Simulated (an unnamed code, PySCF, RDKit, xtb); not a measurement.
# Solving CH8GeSSi, step by step, part 2 of 2

Task: start from the formula CH8GeSSi, draw up candidate structures, narrow them down in stages, and characterise the one that lies lowest at 298.15 K.

xtb, the unnamed code and PySCF; isolated molecules. The steps go on from the part before.

**11. c241a at CCSD(T)/def2-SVP**

The input, input.yaml:

```yaml
crystal:
  periodic: [false, false, false]
  atoms:
    - {symbol: C, position_ang: [0.205225, -0.308180, -1.228466]}
    - {symbol: Ge, position_ang: [-1.279593, 3.768010, 1.389541]}
    - {symbol: S, position_ang: [-1.394983, 2.404575, -0.395472]}
    - {symbol: Si, position_ang: [0.122091, 0.961243, 0.151873]}
    - {symbol: H, position_ang: [-0.766032, -0.811601, -1.352906]}
    - {symbol: H, position_ang: [0.965719, -1.072257, -0.999296]}
    - {symbol: H, position_ang: [0.472027, 0.171792, -2.182770]}
    - {symbol: H, position_ang: [-0.230780, 0.315923, 1.451413]}
    - {symbol: H, position_ang: [1.437874, 1.644418, 0.330098]}
    - {symbol: H, position_ang: [-2.327381, 4.865421, 1.138319]}
    - {symbol: H, position_ang: [0.132070, 4.378596, 1.501113]}
    - {symbol: H, position_ang: [-1.608529, 2.985797, 2.677176]}
basis:
  gaussian:
    orbitals: def2-SVP
correlation:
  method: ccsd_t
  frozen_orbitals: {S: 5, Si: 5, H: 0, C: 1, Ge: 9}
```

Started as:

```bash
dft run input.yaml --threads 2 --pin off --max-ram 4350MiB --events-out events.jsonl --progress --plain --runs-dir runs
```

Log, shortened:

```text
Warning: RAYON_NUM_THREADS=2 ignored (pool sized by the plan → 2); use --threads N
Functional definition: HF
  name "HF"
[...]
1201 factors; integrals over basis functions are off by at most 1.4e-3 eV
[...]
mean field -76298.02868237 eV, -2803.9008374159 hartree, gradient 2.3e-6 eV, S^2 0.000000; 0 other end points of the search recorded, 0 dependent functions left out
20 core orbitals not correlated: weight in the atoms' cores, before any rotation towards them, 1.000 or more for the frozen orbitals, at most 0.000 for the correlated occupied ones
reference -76298.02868237 eV, -2803.9008374159 hartree; 18, 18 occupied and 84, 84 virtual orbitals, 1201 factors
second order -16.65096070 eV of doubles, -0.00000000 eV of singles
cycle   1  -17.53147212 eV  change   -8.8e-1 eV  update   9.8e-2
[...]
cycle   8  -18.18566750 eV  change   -1.6e-5 eV  update   2.7e-5
perturbative correction -0.52311661 eV, -0.0192241807 hartree
Total energy: -76316.73746648 eV, -2804.5883725504 hartree
```

Run time: 16 s. Hardware: 2 threads of Arm Neoverse V1, shared host; peak memory 0.61 GiB.

**12. Free energies and the winner**

Energies in kcal/mol from c241b; G adds the thermal terms to the CCSD(T)/def2-SVP + MP2/def2-TZVPP - MP2/def2-SVP energy. The columns left of the relaxed level are at the tight-binding geometries.

```tsv
label	SMILES	spin	GFN2-xTB	HF/STO-3G	r2SCAN-D4/def2-SVP	B3LYP-D3(BJ)/def2-SVP	HF/def2-SVP	MP2/def2-SVP	CCSD(T)/def2-SVP + MP2/def2-TZVPP - MP2/def2-SVP	G	share at equilibrium	T1
c241b	C[SiH2][S][GeH3]	singlet	0.0	0.0	0.0	0.0	0.0	0.0	0.0	0.0	55.6 %	0.010
c241a	C[SiH2][S][GeH3]	singlet	0.2	-0.8	-0.3	0.1	-0.5	-0.2	0.0	0.2	40.9 %	0.010
c064a	[CH3][GeH2][S][SiH3]	singlet	-2.4	3.3	3.0	2.7	2.4	2.3	1.6	1.6	3.5 %	0.010
c155a	C[Si@H](S)[GeH3]	singlet	17.7	6.4	8.5	8.0	10.7	9.4	8.5	7.8	< 0.1 %	0.010
```

Lowest found: c241b, `C[SiH2][S][GeH3]`, a singlet of point group C1. Bond lengths: Ge2–S3 2.249 Å, C1–Si4 1.881 Å, S3–Si4 2.165 Å, C1–H5 1.103 Å, C1–H6 1.102 Å, C1–H7 1.101 Å, Si4–H8 1.490 Å, Si4–H9 1.493 Å, Ge2–H10 1.543 Å, Ge2–H11 1.543 Å, Ge2–H12 1.538 Å. Some angles: Ge2–S3–Si4 99.8°, C1–Si4–S3 112.3°, S3–Ge2–H10 110.8°, S3–Ge2–H11 109.6°, S3–Ge2–H12 105.9°, C1–Si4–H8 110.9°, C1–Si4–H9 109.7°, S3–Si4–H8 104.6°, S3–Si4–H9 109.9°, Si4–C1–H5 110.4°.

```xyz
12

C     0.9306    1.7153    0.4024
Ge    2.7241   -0.1767   -2.4752
S     3.7697    1.4904   -1.3862
Si    2.0554    2.6612   -0.7708
H     0.1045    2.3597    0.7461
H     0.4911    0.8342   -0.0915
H     1.4947    1.3689    1.2823
H     2.6378    3.8566   -0.0995
H     1.2810    3.0964   -1.9705
H     2.0954   -1.1717   -1.4780
H     1.6202    0.4090   -3.3798
H     3.8063   -0.8785   -3.3125
```

**13. Density, orbitals and dipole (PBE0/def2-TZVPD)**

The input, input.yaml:

```yaml
crystal:
  periodic: [false, false, false]
  atoms:
    - symbol: C
      position_ang: [0.930589, 1.715265, 0.402417]
    - symbol: Ge
      position_ang: [2.724065, -0.176733, -2.475179]
    - symbol: S
      position_ang: [3.769711, 1.490431, -1.386161]
    - symbol: Si
      position_ang: [2.055428, 2.661156, -0.770784]
    - symbol: H
      position_ang: [0.104496, 2.359673, 0.746059]
    - symbol: H
      position_ang: [0.491113, 0.834224, -0.091504]
    - symbol: H
      position_ang: [1.494670, 1.368948, 1.282258]
    - symbol: H
      position_ang: [2.637775, 3.856576, -0.099535]
    - symbol: H
      position_ang: [1.281021, 3.096353, -1.970460]
    - symbol: H
      position_ang: [2.095409, -1.171678, -1.478012]
    - symbol: H
      position_ang: [1.620243, 0.409003, -3.379806]
    - symbol: H
      position_ang: [3.806347, -0.878510, -3.312515]
basis:
  gaussian:
    orbitals: def2-TZVPD
total_charge: 0
hamiltonian:
  xc: pbe0
output: {forces: true, orbitals: {seedname: orbitals}}
```

Started as:

```bash
dft run input.yaml --threads 2 --pin off --max-ram 4350MiB --events-out events.jsonl --progress --plain --runs-dir runs
```

Log, shortened:

```text
Warning: RAYON_NUM_THREADS=2 ignored (pool sized by the plan → 2); use --threads N
Functional definition: PBE0
  name "PBE0"
[...]
1619 factors; their error is unknown
[...]
mean field -76385.56855902 eV, -2807.1178685461 hartree, gradient 1.4e-5 eV, S^2 0.000000; 0 other end points of the search recorded, 0 dependent functions left out
[...]
reference -76385.56860576 eV, -2807.1178702636 hartree; 38, 38 occupied and 214, 214 virtual orbitals, 1619 factors
[...]
Atom 7 at     2.637775     3.856576    -0.099535 Å, force    -0.017662    -0.064990    -0.043466 eV/Å
Atom 8 at     1.281021     3.096353    -1.970460 Å, force     0.059605    -0.029251     0.059137 eV/Å
Atom 9 at     2.095409    -1.171678    -1.478012 Å, force     0.046935     0.064037    -0.038028 eV/Å
Atom 10 at     1.620243     0.409003    -3.379806 Å, force     0.067389    -0.018859     0.051294 eV/Å
Atom 11 at     3.806347    -0.878510    -3.312515 Å, force    -0.047387     0.046222     0.048069 eV/Å
Dipole moment:    -0.320884    -0.149826     0.037463 e Å
```

It took 14 s on 2 threads of Arm Neoverse V1, shared host; peak memory 0.89 GiB.

**14. Frequencies after a tight-binding relaxation (GFN2-xTB)**

The input, start.xyz:

```xyz
12
c241b
C      0.930589     1.715265     0.402417
Ge     2.724065    -0.176733    -2.475179
S      3.769711     1.490431    -1.386161
Si     2.055428     2.661156    -0.770784
H      0.104496     2.359673     0.746059
H      0.491113     0.834224    -0.091504
H      1.494670     1.368948     1.282258
H      2.637775     3.856576    -0.099535
H      1.281021     3.096353    -1.970460
H      2.095409    -1.171678    -1.478012
H      1.620243     0.409003    -3.379806
H      3.806347    -0.878510    -3.312515
```

Started as:

```bash
xtb start.xyz --gfn 2 --ohess tight
```

Log, shortened:

```text
[...]
         ::                     SUMMARY                     ::
         :::::::::::::::::::::::::::::::::::::::::::::::::::::
         :: total energy             -13.164328221782 Eh    ::
         :: gradient norm              0.000195949750 Eh/a0 ::
         :: HOMO-LUMO gap              4.632233138385 eV    ::
         ::.................................................::
         :: SCC energy               -13.278527822433 Eh    ::
         :: -> isotropic ES            0.020623904772 Eh    ::
         :: -> anisotropic ES          0.001113378338 Eh    ::
         :: -> anisotropic XC          0.004407304504 Eh    ::
         :: -> dispersion             -0.008715012295 Eh    ::
         :: repulsion energy           0.114199600652 Eh    ::
         :: add. restraining           0.000000000000 Eh    ::
         :: total charge              -0.000000000000 e     ::
         :::::::::::::::::::::::::::::::::::::::::::::::::::::
[...]
          | TOTAL ENERGY              -13.164328221783 Eh   |
          | TOTAL ENTHALPY            -13.078315827270 Eh   |
          | TOTAL FREE ENERGY         -13.121769438426 Eh   |
          | GRADIENT NORM               0.000195983259 Eh/α |
[...]
```

**15. Electronic excitations (TD-PBE0/def2-SVPD)**

An in-house driver calls PySCF's response routines at TD-PBE0/def2-SVPD; it has no typed input.

Log:

```text
coarse grid: 45104 points
cycle   1  E = -2806.5348536259  dE = -6.612e-01  |g| = 4.904e-01  |ddm| = 3.750e+00
cycle   2  E = -2806.5166596381  dE =  1.819e-02  |g| = 5.718e-01  |ddm| = 1.155e+00
cycle   3  E = -2806.5804249818  dE = -6.377e-02  |g| = 2.892e-02  |ddm| = 6.645e-01
cycle   4  E = -2806.5806292644  dE = -2.043e-04  |g| = 1.698e-02  |ddm| = 8.659e-02
cycle   5  E = -2806.5807274865  dE = -9.822e-05  |g| = 2.955e-03  |ddm| = 2.990e-02
cycle   6  E = -2806.5807299939  dE = -2.507e-06  |g| = 8.529e-04  |ddm| = 5.176e-03
final grid: 90896 points
cycle   7  E = -2806.5807436379  dE = -7.075e-08  |g| = 9.150e-04  |ddm| = 6.282e-03
cycle   8  E = -2806.5807435585  dE =  7.932e-08  |g| = 1.037e-03  |ddm| = 2.693e-03
cycle   9  E = -2806.5807438991  dE = -3.406e-07  |g| = 8.627e-05  |ddm| = 1.428e-03
cycle  10  E = -2806.5807439003  dE = -1.201e-09  |g| = 4.619e-06  |ddm| = 8.693e-05
cycle  11  E = -2806.5807439004  dE = -2.001e-11  |g| = 3.013e-06  |ddm| = 1.934e-05
converged SCF energy = -2806.5807439004

Static polarisability (au): isotropic 94.210, principal 80.968 90.859 110.803

Singlet excitations
state   eV       nm        f      main configurations
  1   5.4209    228.7   0.01140   H->L 0.97
  2   6.0546    204.8   0.00835   H->L+1 0.79, H->L+2 0.17
  3   6.2644    197.9   0.00979   H->L+2 0.77, H->L+1 0.15
  4   6.6372    186.8   0.00987   H->L+3 0.91
  5   6.9393    178.7   0.04076   H-1->L 0.66, H->L+4 0.18
  6   7.0894    174.9   0.04947   H->L+4 0.71, H-1->L 0.17
  7   7.3703    168.2   0.01130   H->L+5 0.70, H-2->L 0.10, H->L+6 0.09
  8   7.4387    166.7   0.00334   H->L+6 0.76

Triplet excitations (Tamm-Dancoff, eV): 4.9767 5.7557 6.0804
```

The roots found:

```tsv
excited state	energy (eV)	strength
1	5.421	0.0114
2	6.055	0.0083
3	6.264	0.0098
4	6.637	0.0099
5	6.939	0.0408
6	7.089	0.0495
7	7.370	0.0113
8	7.439	0.0033
```

**16. NMR shieldings (GIAO PBE0/pcSseg-1)**

An in-house driver calls PySCF's response routines at GIAO PBE0/pcSseg-1; it has no typed input.

Log:

```text
coarse grid: 45104 points
cycle   1  E = -2806.7481681455  dE = -7.036e-01  |g| = 9.148e-01  |ddm| = 3.110e+00
cycle   2  E = -2806.7131132313  dE =  3.505e-02  |g| = 9.590e-01  |ddm| = 1.134e+00
cycle   3  E = -2806.8218955846  dE = -1.088e-01  |g| = 8.668e-02  |ddm| = 7.390e-01
cycle   4  E = -2806.8232095969  dE = -1.314e-03  |g| = 2.738e-02  |ddm| = 1.232e-01
cycle   5  E = -2806.8234359072  dE = -2.263e-04  |g| = 4.512e-03  |ddm| = 3.921e-02
cycle   6  E = -2806.8234412481  dE = -5.341e-06  |g| = 1.490e-03  |ddm| = 5.843e-03
final grid: 90896 points
cycle   7  E = -2806.8234603113  dE =  1.358e-07  |g| = 1.685e-03  |ddm| = 3.821e-03
cycle   8  E = -2806.8234599903  dE =  3.210e-07  |g| = 1.998e-03  |ddm| = 3.918e-03
cycle   9  E = -2806.8234611367  dE = -1.146e-06  |g| = 1.502e-04  |ddm| = 2.075e-03
cycle  10  E = -2806.8234611399  dE = -3.140e-09  |g| = 8.368e-06  |ddm| = 1.259e-04
cycle  11  E = -2806.8234611399  dE = -2.092e-11  |g| = 3.582e-06  |ddm| = 1.500e-05
converged SCF energy = -2806.8234611399

GIAO shielding tensors (ppm)
atom      isotropic    diamagn.    paramagn.     s11        s22        s33       span
  0 C      185.471     256.207     -70.736    174.536    187.656    194.220     19.685
  1 Ge    1485.667    2758.261   -1272.594   1372.748   1444.161   1640.091    267.342
  2 S      800.136    1057.243    -257.107    768.235    800.380    831.794     63.559
  3 Si     368.116     877.119    -509.003    313.219    374.415    416.713    103.494
  4 H       31.012      31.382      -0.370     26.464     27.216     39.356     12.892
  5 H       30.726      35.558      -4.833     25.370     31.010     35.796     10.426
  6 H       30.904      31.686      -0.783     26.642     28.691     37.378     10.736
  7 H       26.398      25.928       0.471     22.115     24.491     32.589     10.474
  8 H       26.486      27.516      -1.030     22.361     25.056     32.041      9.680
  9 H       26.471      30.214      -3.743     19.563     22.646     37.205     17.643
 10 H       26.610      29.006      -2.396     20.238     22.574     37.018     16.780
 11 H       26.508      27.279      -0.771     19.686     21.574     38.263     18.577
```

Isotropic shieldings, averaged over atoms that the bond graph makes equivalent (absolute, not shifts):

```tsv
atoms	shielding (ppm)
C1	185.5
Ge2	1485.7
S3	800.1
Si4	368.1
H5, H6, H7	30.88
H8, H9	26.44
H10, H11, H12	26.53
```

**17. The cation at the same geometry (PBE0/def2-TZVPD)**

The input, input.yaml:

```yaml
crystal:
  periodic: [false, false, false]
  atoms:
    - {symbol: C, position_ang: [0.930589, 1.715265, 0.402417]}
    - {symbol: Ge, position_ang: [2.724065, -0.176733, -2.475179]}
    - {symbol: S, position_ang: [3.769711, 1.490431, -1.386161]}
    - {symbol: Si, position_ang: [2.055428, 2.661156, -0.770784]}
    - {symbol: H, position_ang: [0.104496, 2.359673, 0.746059]}
    - {symbol: H, position_ang: [0.491113, 0.834224, -0.091504]}
    - {symbol: H, position_ang: [1.494670, 1.368948, 1.282258]}
    - {symbol: H, position_ang: [2.637775, 3.856576, -0.099535]}
    - {symbol: H, position_ang: [1.281021, 3.096353, -1.970460]}
    - {symbol: H, position_ang: [2.095409, -1.171678, -1.478012]}
    - {symbol: H, position_ang: [1.620243, 0.409003, -3.379806]}
    - {symbol: H, position_ang: [3.806347, -0.878510, -3.312515]}
basis:
  gaussian:
    orbitals: def2-TZVPD
hamiltonian:
  xc: pbe0
total_charge: 1
magnetization:
  spin_polarized: true
  initial_magnetization: 1
```

Started as:

```bash
dft run input.yaml --threads 2 --pin off --max-ram 4350MiB --events-out events.jsonl --progress --plain --runs-dir runs
```

Log, shortened:

```text
Warning: RAYON_NUM_THREADS=2 ignored (pool sized by the plan → 2); use --threads N
[... 2 set-up lines as earlier in the session ...]
[...]
1619 factors; their error is unknown
[...]
mean field -76376.48402846 eV, -2806.7840182058 hartree, gradient 6.4e-5 eV, S^2 0.756445; 2 other end points of the search recorded, 0 dependent functions left out
reference -76376.48406854 eV, -2806.7840196785 hartree; 38, 37 occupied and 214, 215 virtual orbitals, 1619 factors
Total energy: -76376.48406854 eV, -2806.7840196785 hartree
```

Wall time 25 s (2 threads of Arm Neoverse V1, shared host); peak memory 1.1 GiB.

Difference from the parent: 9.08 eV.

**18. The anion at the same geometry (PBE0/def2-TZVPD)**

The input, input.yaml:

```yaml
crystal:
  periodic: [false, false, false]
  atoms:
    - symbol: C
      position_ang: [0.930589, 1.715265, 0.402417]
    - symbol: Ge
      position_ang: [2.724065, -0.176733, -2.475179]
    - symbol: S
      position_ang: [3.769711, 1.490431, -1.386161]
    - symbol: Si
      position_ang: [2.055428, 2.661156, -0.770784]
    - symbol: H
      position_ang: [0.104496, 2.359673, 0.746059]
    - symbol: H
      position_ang: [0.491113, 0.834224, -0.091504]
    - symbol: H
      position_ang: [1.494670, 1.368948, 1.282258]
    - symbol: H
      position_ang: [2.637775, 3.856576, -0.099535]
    - symbol: H
      position_ang: [1.281021, 3.096353, -1.970460]
    - symbol: H
      position_ang: [2.095409, -1.171678, -1.478012]
    - symbol: H
      position_ang: [1.620243, 0.409003, -3.379806]
    - symbol: H
      position_ang: [3.806347, -0.878510, -3.312515]
basis:
  gaussian:
    orbitals: def2-TZVPD
total_charge: -1
magnetization:
  spin_polarized: true
  initial_magnetization: 1
hamiltonian:
  xc: {name: PBE0}
scf:
  lower_state_search: "off"
```

Started as:

```bash
dft run input.yaml --threads 2 --pin off --max-ram 4350MiB --events-out events.jsonl --progress --plain --runs-dir runs
```

Log, shortened:

```text
Warning: RAYON_NUM_THREADS=2 ignored (pool sized by the plan → 2); use --threads N
[... 2 set-up lines as earlier in the session ...]
[...]
1619 factors; their error is unknown
[...]
mean field -76384.76528664 eV, -2807.0883488304 hartree, gradient 2.8e-6 eV, S^2 0.751385; 0 other end points of the search recorded, 0 dependent functions left out
reference -76384.76533986 eV, -2807.0883507862 hartree; 39, 38 occupied and 213, 214 virtual orbitals, 1619 factors
Total energy: -76384.76533986 eV, -2807.0883507862 hartree
Checks for a lower state left out: stability, starts, cluster_reference, orbital_swaps, neighbouring_geometries, increment
```

It took 23 s on 2 threads of Arm Neoverse V1, shared host; peak memory 1.1 GiB.

Parent less the species with the added electron: -0.80 eV. The extra electron isn't bound at this geometry, so the number measures the basis, not the molecule.

**19. The triplet at the same geometry (PBE0/def2-TZVPD)**

The input, input.yaml:

```yaml
basis:
  gaussian:
    orbitals: def2-TZVPD
crystal:
  periodic: [false, false, false]
  atoms:
    - {symbol: C, position_ang: [0.930589, 1.715265, 0.402417]}
    - {symbol: Ge, position_ang: [2.724065, -0.176733, -2.475179]}
    - {symbol: S, position_ang: [3.769711, 1.490431, -1.386161]}
    - {symbol: Si, position_ang: [2.055428, 2.661156, -0.770784]}
    - {symbol: H, position_ang: [0.104496, 2.359673, 0.746059]}
    - {symbol: H, position_ang: [0.491113, 0.834224, -0.091504]}
    - {symbol: H, position_ang: [1.494670, 1.368948, 1.282258]}
    - {symbol: H, position_ang: [2.637775, 3.856576, -0.099535]}
    - {symbol: H, position_ang: [1.281021, 3.096353, -1.970460]}
    - {symbol: H, position_ang: [2.095409, -1.171678, -1.478012]}
    - {symbol: H, position_ang: [1.620243, 0.409003, -3.379806]}
    - {symbol: H, position_ang: [3.806347, -0.878510, -3.312515]}
magnetization:
  spin_polarized: true
  initial_magnetization: 2
total_charge: 0
hamiltonian:
  xc: pbe0
```

Started as:

```bash
dft run input.yaml --threads 2 --pin off --max-ram 4350MiB --events-out events.jsonl --progress --plain --runs-dir runs
```

Log, shortened:

```text
Warning: RAYON_NUM_THREADS=2 ignored (pool sized by the plan → 2); use --threads N
[... 2 set-up lines as earlier in the session ...]
[...]
1619 factors; their error is unknown
[...]
mean field -76380.49301538 eV, -2806.9313457575 hartree, gradient 2.5e-5 eV, S^2 2.006693; 6 other end points of the search recorded, 0 dependent functions left out
reference -76380.49307416 eV, -2806.9313479176 hartree; 39, 37 occupied and 213, 215 virtual orbitals, 1619 factors
Total energy: -76380.49307416 eV, -2806.9313479176 hartree
```

Wall time 37 s (2 threads of Arm Neoverse V1, shared host); peak memory 1.1 GiB.

It lies 5.08 eV above the singlet.

**20. Summary of results**

What follows sums up all 2 parts.

| quantity | value |
| --- | --- |
| lowest structure found | C[SiH2][S][GeH3], singlet, C1 |
| next finalist | C[SiH2][S][GeH3], singlet, 0.2 kcal/mol higher in G |
| share at equilibrium, among the finalists | 55.6 % |
| funnel | 79 starts, 72 minima at GFN2-xTB, 19 screening runs, 6 relaxed, 4 ranked |
| harmonic wavenumbers, lowest and highest (B3LYP-D3(BJ)/def2-SVP) | 33 and 3134 cm⁻¹ |
| rotational constants, same geometry | 0.1456, 0.04522, 0.03792 cm⁻¹ |
| dipole moment (PBE0/def2-TZVPD) | 1.71 D |
| HOMO energy (PBE0/def2-TZVPD) | -7.21 eV |
| LUMO energy (PBE0/def2-TZVPD) | -0.45 eV |
| HOMO–LUMO gap (PBE0/def2-TZVPD) | 6.76 eV |
| lowest excitation (TD-PBE0/def2-SVPD) | 5.42 eV (f = 0.011) |
| strongest of the states computed, same level | 7.09 eV (f = 0.049) |
| lowest triplet excitation, same level, Tamm-Dancoff | 4.98 eV |
| vertical ionisation energy | 9.08 eV |
| vertical electron affinity | -0.80 eV (unbound: the value depends on the basis) |
| vertical triplet less singlet | +5.08 eV |

What this shows: `C[SiH2][S][GeH3]` comes out lowest. The next finalist is drawn with the same bonds. At 0.2 kcal/mol the two aren't resolved. HF/STO-3G, r2SCAN-D4/def2-SVP, B3LYP-D3(BJ)/def2-SVP, HF/def2-SVP and MP2/def2-SVP already put its bonding pattern lowest among the structures in one piece; GFN2-xTB favours the singlet [CH3][GeH2][S][SiH3]. 8 minima inside the window were never screened. Lowest found is not proven lowest: the search is finite, and each finalist counts with one conformer. Patterns outside the rules of the enumeration were met only by chance.
